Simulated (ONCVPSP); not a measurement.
# Zinc: generating and testing an ONCV potential

Task: generate the file, and judge it by its errors in other configurations, its logarithmic derivatives, its ghosts and its cutoff.

Method: ONCVPSP 4.0.1, PBE, scalar-relativistic.

### 1 The design

The settings as typed:

- element: zinc (Zn, Z = 30)
- type: optimised norm-conserving Vanderbilt (ONCV)
- frozen core: [Ne]
- valence charge: 20
- reference configuration: 3s2 3p6 3d10 4s2
- partial waves: 3s+4s: rc 1.35 bohr, ncon 3, nbas 6, qcut 10.3 1/bohr, 2 projectors; 3p: rc 0.80 bohr, ncon 4, nbas 7, qcut 21.2 1/bohr, 2 projectors, debl 2.7 Ha; 3d: rc 1.35 bohr, ncon 3, nbas 7, qcut 11.6 1/bohr, 1 projector
- local potential: polynomial inside 0.75 bohr (lpopt 5, dvloc0 6 Ha)
- core correction: Teter function, fcfact 4.25, rcfact 1

### 2 Generating the potential

Zn.dat reads:

```
# ATOM AND REFERENCE CONFIGURATION
# atsym  z   nc   nv     iexc    psfile
  Zn 30.00    3    4        4      upf
#
#   n    l    f
    1    0    2.00
    2    0    2.00
    2    1    6.00
    3    0    2.00
    3    1    6.00
    3    2   10.00
    4    0    2.00
#
# PSEUDOPOTENTIAL AND OPTIMIZATION
# lmax
    2
#
#   l,   rc,      ep,       ncon, nbas, qcut
    0    1.35    0.00    3    6   10.30
    1    0.80    0.00    4    7   21.20
    2    1.35    0.00    3    7   11.60
#
# LOCAL POTENTIAL
# lloc, lpopt,  rc(5),   dvloc0
    4    5    0.75    6.00
#
# VANDERBILT-KLEINMAN-BYLANDER PROJECTORs
# l, nproj, debl
    0    2    0.70
    1    2    2.70
    2    1    3.10
#
# MODEL CORE CHARGE
# icmod, fcfact, rcfact
    3    4.25    1.00
#
# LOG DERIVATIVE ANALYSIS
# epsh1, epsh2, depsh
   -6.00    5.00    0.04
#
# OUTPUT GRID
# rlmax, drl
    6.00    0.01
#
# TEST CONFIGURATIONS
# ncnf
    4
# nvcnf
#   n    l    f
    4
    3    0    2.00
    3    1    6.00
    3    2   10.00
    4    0    1.00
#
    4
    3    0    2.00
    3    1    6.00
    3    2   10.00
    4    0    0.00
#
    4
    3    0    2.00
    3    1    6.00
    3    2    9.00
    4    0    0.00
#
    5
    3    0    2.00
    3    1    6.00
    3    2   10.00
    4    0    0.00
    4    1    1.00
#
```

Started as:

```sh
$ oncvpsp.x < Zn.dat > Zn.out
```

The output, Zn.out (without the consistency checks and plot data):

```text
ONCVPSP  (Optimized Norm-Conservinng Vanderbilt PSeudopotential)
scalar-relativistic version 4.0.1

#   n    l    f        energy (Ha)
    1    0    2.00    -3.5006446E+02
    2    0    2.00    -4.2567923E+01
    2    1    6.00    -3.6897366E+01
    3    0    2.00    -4.7492011E+00
    3    1    6.00    -3.0649849E+00
    3    2   10.00    -3.7265387E-01
    4    0    2.00    -2.1971926E-01

Reference configufation results
  iterations    29
  all-electron total energy (Ha)   -1.79601874D+03

Begin loop to  construct optimized pseudo wave functions
and semi-local pseudopoentials for all angular momenta

Calculating optimized projector #   1

 for l=   0

    Fraction of norm inside rc  0.982938
    Optimizing pswf for qcut=  10.29 a_B^-1,  ecut=  52.96 Ha
    Residual kinetic energy error=  9.78D-08 Ha

    Energy error per electron        Cutoff
         Ha          eV             Ha
         0.01000     0.27211       13.82
         0.00100     0.02721       18.98
         0.00010     0.00272       35.61
         0.00001     0.00027       42.63

Calculating optimized projector #   2

 for l=   0

    Fraction of norm inside rc  0.069621
    Optimizing pswf for qcut=  10.29 a_B^-1,  ecut=  52.96 Ha
    Residual kinetic energy error=  8.03D-08 Ha

    Energy error per electron        Cutoff
         Ha          eV             Ha
         0.01000     0.27211       10.06
         0.00100     0.02721       14.69
         0.00010     0.00272       33.15
         0.00001     0.00027       41.35

WARNING wellstate: negative energy specified for n= 4 l=  1
WARNING scattering state with energy  0.25000000
WARNING will be used for the first projector

   Wellstate for l =  1  n =  4
     eigenvalue =   0.2500
     asymptotic potential =   0.7500
     half-point radius =  3.1844

Calculating optimized projector #   1

 for l=   1

    Fraction of norm inside rc  0.670158
    Optimizing pswf for qcut=  21.19 a_B^-1,  ecut= 224.51 Ha
    Residual kinetic energy error=  7.95D-08 Ha

    Energy error per electron        Cutoff
         Ha          eV             Ha
         0.01000     0.27211       80.32
         0.00100     0.02721      118.91
         0.00010     0.00272      148.77
         0.00001     0.00027      174.14

Calculating optimized projector #   2

 for l=   1

    Fraction of norm inside rc  0.034443
    Optimizing pswf for qcut=  21.19 a_B^-1,  ecut= 224.51 Ha
    Residual kinetic energy error=  2.07D-09 Ha

    Energy error per electron        Cutoff
         Ha          eV             Ha
         0.01000     0.27211       28.28
         0.00100     0.02721       77.83
         0.00010     0.00272      115.78
         0.00001     0.00027      144.56

Calculating optimized projector #   1

 for l=   2

    Fraction of norm inside rc  0.835466
    Optimizing pswf for qcut=  11.59 a_B^-1,  ecut=  67.17 Ha
    Residual kinetic energy error=  4.15D-06 Ha

    Energy error per electron        Cutoff
         Ha          eV             Ha
         0.01000     0.27211       46.07
         0.00100     0.02721       53.51
         0.00010     0.00272       59.47
         0.00001     0.00027       64.66

Construct Vanderbilt / Kleinmman-Bylander projectors

B matrix Hermiticity error, ll=   0
   1   2    5.4961E-04

  Orthonormal projector coefficients  1.1362E+01  1.7954E+00

B matrix Hermiticity error, ll=   1
   1   2    4.6003E-04

  Orthonormal projector coefficients  6.5679E+00 -2.0300E+00

Model core correction analysis
  based on d2Exc/dn_idn_j

d2excae - all-electron derivatives

   -4.422430D-02   -4.108143D-02   -3.009841D-02   -1.791750D-03
   -4.108160D-02   -3.956075D-02   -2.971718D-02   -2.123797D-03
   -3.009875D-02   -2.971738D-02   -2.747084D-02   -6.134413D-03
   -1.791628D-03   -2.123548D-03   -6.133193D-03   -3.284590D-02

d2excps - pseudofunction derivatives with no core correction

   -6.218321D-02   -4.298280D-02   -2.862508D-02   -3.093188D-03
   -4.298526D-02   -4.145990D-02   -3.097098D-02   -2.294700D-03
   -2.862547D-02   -3.097113D-02   -2.849638D-02   -5.873560D-03
   -3.094158D-03   -2.294466D-03   -5.872337D-03   -3.289922D-02

rms 2nd derivative error    4.646858E-03

rmatch, rhocmatch    0.3486   71.5772

Teter function model core charge with specified parameters

d2excps - pseudofunction derivatives with core correction

   -4.833687D-02   -4.216400D-02   -2.897618D-02   -2.246595D-03
   -4.216424D-02   -4.135783D-02   -3.101488D-02   -2.244683D-03
   -2.897635D-02   -3.101506D-02   -2.847315D-02   -5.895383D-03
   -2.246525D-03   -2.244447D-03   -5.894159D-03   -3.284738D-02

rms 2nd derivative error    1.367843E-03

Pseudoatom total energy -219.730534

Diagnostic tests using Vanderbilt-Kleinman-Bylander pseudopotentials
  1 or more projectors used as specified by nproj input data

   l    rcore       rmatch      e in        delta e   norm test  slope test

   0   1.3552902   1.3964398  -4.7492011   0.0000078   1.0002671   1.0002317
   0   1.3552902   1.3964398  -0.2197193   0.0000051   1.0000374   1.0000177

   1   0.8005897   0.8248974  -3.0649849  -0.0000778   1.0002405   1.0003092
   1   0.8005897   0.8248974   0.2500000  -0.0000159   1.0005528   1.0005528

   2   1.3552902   1.3964398  -0.3726539  -0.0000279   0.9999867   0.9999742

 Testing for bound ghosts
   n   l    E NL Schr. Eq   E Basis Diag.   E Cutoff

   1   0       -4.749193       -4.749050     70.39
   2   0       -0.219714       -0.130159     70.39

   2   1       -3.065063       -3.062161    346.58

   3   2       -0.372682       -0.370678    100.46

 Testing for highly-localized positive-energy ghosts
       l    <radius>/rc     E Basis Diag.   E Cutoff

Test configuration 0

   n   l     f        eae           eps        diff
   1   0  2.0000 -350.06445616
   2   0  2.0000  -42.56792348
   2   1  6.0000  -36.89736575
   3   0  2.0000   -4.74920109   -4.74919331    7.78D-06
   3   1  6.0000   -3.06498485   -3.06506269   -7.78D-05
   3   2 10.0000   -0.37265387   -0.37268179   -2.79D-05
   4   0  2.0000   -0.21971926   -0.21971418    5.08D-06

    Total energies and differences
      AE_ref= -1.79601874D+03  AE_tst= -1.79601874D+03  dif=  0.00D+00
      PS_ref= -2.19730534D+02  PS_tst= -2.19730534D+02  dif=  3.55D-11
      PSP excitation error= -3.55D-11

Test configuration 1

   n   l     f        eae           eps        diff
   1   0  2.0000 -350.42135238
   2   0  2.0000  -42.91734076
   2   1  6.0000  -37.24740084
   3   0  2.0000   -5.10449800   -5.10499658   -4.99D-04
   3   1  6.0000   -3.42081080   -3.42087367   -6.29D-05
   3   2 10.0000   -0.72618666   -0.72673939   -5.53D-04
   4   0  1.0000   -0.51441851   -0.51427432    1.44D-04

    Total energies and differences
      AE_ref= -1.79601874D+03  AE_tst= -1.79565534D+03  dif=  3.63D-01
      PS_ref= -2.19730534D+02  PS_tst= -2.19367161D+02  dif=  3.63D-01
      PSP excitation error=  2.84D-05

Test configuration 2

   n   l     f        eae           eps        diff
   1   0  2.0000 -350.83756540
   2   0  2.0000  -43.32207430
   2   1  6.0000  -37.65307431
   3   0  2.0000   -5.51656336   -5.51846578   -1.90D-03
   3   1  6.0000   -3.83325218   -3.83375732   -5.05D-04
   3   2 10.0000   -1.13393886   -1.13548689   -1.55D-03

    Total energies and differences
      AE_ref= -1.79601874D+03  AE_tst= -1.79497759D+03  dif=  1.04D+00
      PS_ref= -2.19730534D+02  PS_tst= -2.18689582D+02  dif=  1.04D+00
      PSP excitation error=  2.02D-04

Test configuration 3

   n   l     f        eae           eps        diff
   1   0  2.0000 -351.62881192
   2   0  2.0000  -44.13272502
   2   1  6.0000  -38.46184034
   3   0  2.0000   -6.28704514   -6.29565868   -8.61D-03
   3   1  6.0000   -4.59603184   -4.60189313   -5.86D-03
   3   2  9.0000   -1.86385530   -1.86404076   -1.85D-04

    Total energies and differences
      AE_ref= -1.79601874D+03  AE_tst= -1.79348800D+03  dif=  2.53D+00
      PS_ref= -2.19730534D+02  PS_tst= -2.17198484D+02  dif=  2.53D+00
      PSP excitation error= -1.31D-03

Test configuration 4

   n   l     f        eae           eps        diff
   1   0  2.0000 -350.48922911
   2   0  2.0000  -42.98114399
   2   1  6.0000  -37.31139262
   3   0  2.0000   -5.17234437   -5.17395859   -1.61D-03
   3   1  6.0000   -3.48873551   -3.48919833   -4.63D-04
   3   2 10.0000   -0.79188473   -0.79291639   -1.03D-03
   4   1  1.0000   -0.31912637   -0.31901089    1.15D-04

    Total energies and differences
      AE_ref= -1.79601874D+03  AE_tst= -1.79542293D+03  dif=  5.96D-01
      PS_ref= -2.19730534D+02  PS_tst= -2.19134773D+02  dif=  5.96D-01
      PSP excitation error=  5.28D-05
```

It took 2.5 s on 1 thread, shared host.

The projector energies used in the p channel were -3.065, 0.250 Ha; the program set a typed value aside.

Partial waves on a coarse radial grid (AE all-electron, PS pseudo):

```csv
r (bohr),3s AE,3s PS
0.068,-0.0402,0.2348
0.135,-0.6898,0.4571
0.202,-0.5738,0.6617
0.270,-0.0578,0.8437
0.338,0.5006,0.9931
0.405,0.9304,1.1037
0.473,1.2048,1.1763
0.540,1.3311,1.2083
0.608,1.3509,1.2033
0.675,1.2982,1.1655
0.742,1.2030,1.1010
0.810,1.0845,1.0153
0.878,0.9588,0.9169
0.945,0.8371,0.8143
1.013,0.7211,0.7105
1.080,0.6172,0.6130
1.148,0.5233,0.5220
1.215,0.4423,0.4420
1.283,0.3711,0.3710
1.350,0.3110,0.3109
1.418,0.2591,0.2590
1.485,0.2158,0.2158
1.553,0.1789,0.1788
1.620,0.1484,0.1484
1.688,0.1225,0.1225
1.755,0.1013,0.1013
```

Densities times 4π (e/bohr³); a dash where the program caps the true core:

```csv
r (bohr),pseudo valence,true core,model core
0.068,27,–,269.5
0.202,40.77,–,101.4
0.338,68,86.96,10.86
0.473,81.72,7.099,0.08943
0.608,68.47,0.5449,0.004842
0.742,43.77,0.04182,0.0002402
0.878,23.2,0.003096,1.276e-06
1.013,11.53,0.000238,4.862e-06
1.148,5.957,1.868e-05,0
1.283,3.371,1.441e-06,0
1.418,2.068,1e-07,0
1.553,1.347,0,0
1.688,0.9266,0,0
```

### 3 The configuration tests of the same run

Energies count from the reference configuration 3s2 3p6 3d10 4s2; the error is all-electron less pseudo.

| valence configuration | charge | ΔE all-electron (eV) | error AE − PS (meV) |
| --- | --- | --- | --- |
| 3s2 3p6 3d10 4s1 | +1 | 9.889 | +0.8 |
| 3s2 3p6 3d10 4s0 | +2 | 28.331 | +5.5 |
| 3s2 3p6 3d9 4s0 | +3 | 68.865 | -36 |
| 3s2 3p6 3d10 4s0 4p1 | +1 | 16.213 | +1.4 |

### 4 Does it scatter like the atom?

Taken from the files of the generation run. The phase is arctan(r·R′/R) of the radial function R, unwrapped, with energies in Ha. A pole is an energy at which the radial function vanishes at the test radius. The pseudo phase is shifted by a multiple of π to meet the all-electron one at the reference energy. Levels narrower than the energy grid can be missing from the poles. The last column is the largest difference on the grid between −0.5 and +0.5 Ha.

```tsv
channel	radius (bohr)	reference (Ha)	poles AE	poles PS	window around the reference with phases within 0.05 rad (Ha)	largest difference near zero (rad)
s	1.37	-0.22	-4.51	-4.51	the whole range	0.000
p	0.81	-3.06	2.38	2.38	the whole range	0.000
d	1.37	-0.37	0.22	0.24	below 1.4	0.014
```

Phases (rad) along the scan:

```csv
E (Ha),d AE,d PS,p AE,p PS
-5.96,1.308,1.309,-0.143,-0.143
-5.40,1.291,1.292,-0.407,-0.407
-4.84,1.270,1.272,-0.644,-0.644
-4.28,1.244,1.247,-0.838,-0.838
-3.72,1.211,1.214,-0.991,-0.991
-3.16,1.165,1.169,-1.109,-1.109
-2.60,1.096,1.102,-1.201,-1.201
-2.04,0.977,0.987,-1.274,-1.274
-1.48,0.713,0.731,-1.334,-1.334
-0.92,-0.110,-0.091,-1.384,-1.384
-0.36,-1.184,-1.184,-1.426,-1.426
0.20,-1.563,-1.556,-1.463,-1.463
0.76,-1.752,-1.731,-1.495,-1.495
1.32,-1.909,-1.863,-1.523,-1.523
1.88,-2.102,-2.002,-1.549,-1.549
2.44,-2.415,-2.189,-1.573,-1.573
3.00,-2.975,-2.485,-1.596,-1.596
3.56,-3.644,-2.962,-1.617,-1.617
4.12,-4.063,-3.524,-1.638,-1.638
4.68,-4.283,-3.931,-1.658,-1.658
```

### 5 Plane-wave cutoff and ghosts

From the same output: the cutoffs (Ha) at which the residual kinetic energy of the hardest occupied pseudo-wave falls to 1 and 0.1 mHa per electron are 119 Ha and 149 Ha.

The program's own ghost test: no bound ghost flagged; no localised positive-energy state flagged.

Cutoff (Ha) at which the first wave of each channel reaches a given error (Ha per electron):

```csv
error,s,p,d
1.0e-02,13.8,80.3,46.1
3.2e-03,15.9,101.2,50.0
1.0e-03,19.0,118.9,53.5
3.2e-04,30.5,134.6,56.6
1.0e-04,35.6,148.8,59.5
3.2e-05,39.5,162.7,62.1
1.0e-05,42.6,174.1,64.7
```

### 6 Outcome

| quantity | value |
| --- | --- |
| cutoffs for 1 and 0.1 mHa per electron, occupied waves | 119 Ha and 149 Ha |
| bound ghosts | none found |
| GHOST(+) flags | none at low energy |
| largest test error (AE − PS) | -36 meV, for 3s2 3p6 3d9 4s0 |
| largest phase difference near zero energy, channels read | 0.014 rad |
| rms error of d²Exc/dn², without and with the model core | 4.65 and 1.37 mHa |
| projector energies reset by the program | p: -3.065, 0.250 Ha |

In words: By total energies transferability is fair: the largest error is 36 meV on 68.9 eV, for 3s2 3p6 3d9 4s0. That test lies far up in energy; among those under 40 eV, nearer to bonding, the largest error is 5.5 meV. It counts as very hard, with 119 Ha needed at the looser tolerance. At the looser tolerance the 3p wave is the slowest; 3d needs 54 Ha. It is free of bound ghosts as far as tested. Near zero energy the phases of the channels with partial waves agree within 0.014 rad. All of this concerns the isolated atom, not yet a solid.
